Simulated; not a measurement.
# Sr3Tl5: the cost of one run

Computed with an electronic-structure code (DFT PBE, scalar-relativistic, plane waves, PAW, unless a step's input says otherwise).

### Step 1. The structure to begin with

Symmetry: Cmcm, No. 63, orthorhombic system. The conventional cell has a = 10.771 Å, b = 8.592 Å, c = 11.586 Å, α = 90.00°, β = 90.00°, γ = 90.00°. Sr (site symmetry m2m) is surrounded by 9 Tl at 3.25 to 3.57 Å. Around Sr (site symmetry 2) lie 10 Tl at 3.49 to 3.77 Å. Tl (site symmetry m2m) has 5 Sr at 3.25 to 3.66 Å and 6 Tl at 3.31 to 3.70 Å as nearest neighbours. Around Tl (site symmetry m) lie 4 Tl at 3.23 to 3.70 Å and 6 Sr at 3.53 to 3.77 Å. Tl (site symmetry m) is surrounded by 4 Tl at 3.23 to 3.66 Å and 6 Sr at 3.46 to 3.60 Å.

Structure file:

```cif
data_structure
_symmetry_space_group_name_H-M 'Cmcm'
_symmetry_Int_Tables_number 63
_cell_length_a 10.7709
_cell_length_b 8.5922
_cell_length_c 11.5855
_cell_angle_alpha 90.000
_cell_angle_beta 90.000
_cell_angle_gamma 90.000
_cell_volume 1072.19
loop_
_atom_site_label
_atom_site_type_symbol
_atom_site_symmetry_multiplicity
_atom_site_Wyckoff_symbol
_atom_site_fract_x
_atom_site_fract_y
_atom_site_fract_z
_atom_site_occupancy
Sr1 Sr 4 c 0.50000 0.10859 0.75000 1
Sr2 Sr 8 e 0.79322 0.00000 0.00000 1
Tl1 Tl 4 c 0.50000 0.51368 0.25000 1
Tl2 Tl 8 g 0.69809 0.21938 0.25000 1
Tl3 Tl 8 f 0.50000 0.19301 0.04208 1
```

The structure comes from the Materials Project (structure only).

### Step 2. Self-consistent density

Input file input.yaml:

```yaml
crystal:
  lattice:
    - [5.385443, -4.296089, 0.0]
    - [5.385443, 4.296089, 0.0]
    - [0.0, 0.0, 11.585532]
  atoms:
    - { symbol: Sr, position: [0.391414, 0.608586, 0.75] }
    - { symbol: Sr, position: [0.608586, 0.391414, 0.25] }
    - { symbol: Sr, position: [0.793216, 0.793216, 0.0] }
    - { symbol: Sr, position: [0.793216, 0.793216, 0.5] }
    - { symbol: Sr, position: [0.206784, 0.206784, 0.0] }
    - { symbol: Sr, position: [0.206784, 0.206784, 0.5] }
    - { symbol: Tl, position: [0.986319, 0.013681, 0.25] }
    - { symbol: Tl, position: [0.013681, 0.986319, 0.75] }
    - { symbol: Tl, position: [0.478713, 0.917471, 0.25] }
    - { symbol: Tl, position: [0.917471, 0.478713, 0.75] }
    - { symbol: Tl, position: [0.521287, 0.082529, 0.75] }
    - { symbol: Tl, position: [0.082529, 0.521287, 0.25] }
    - { symbol: Tl, position: [0.306989, 0.693011, 0.042076] }
    - { symbol: Tl, position: [0.693011, 0.306989, 0.957924] }
    - { symbol: Tl, position: [0.306989, 0.693011, 0.457924] }
    - { symbol: Tl, position: [0.693011, 0.306989, 0.542076] }
basis:
  ecutwfc: 420
  fft_grid_basis: typed
kpoints:
  mp_grid: { grid: [6, 6, 4] }
hamiltonian:
  xc: pbe
  pseudopotentials: { kind: paw }
scf:
  occupations: { method: gaussian, width: 0.05 }
output:
  forces: true
  stress: true
  eigenvalues: true
  bader: true
  write_density: true
  volumetric_format: npy
  elf: true
```

Launch:

```console
> dft run input.yaml --threads 4 --pin off --max-ram 8192MiB --backend cpu --events-out ev --progress --plain --runs-dir out
```

**Question.** How long does this run take on 4 threads of Arm Neoverse N1, shared host, and how much memory does it need?

About 2.1 min, with a peak of 2.4 GiB.
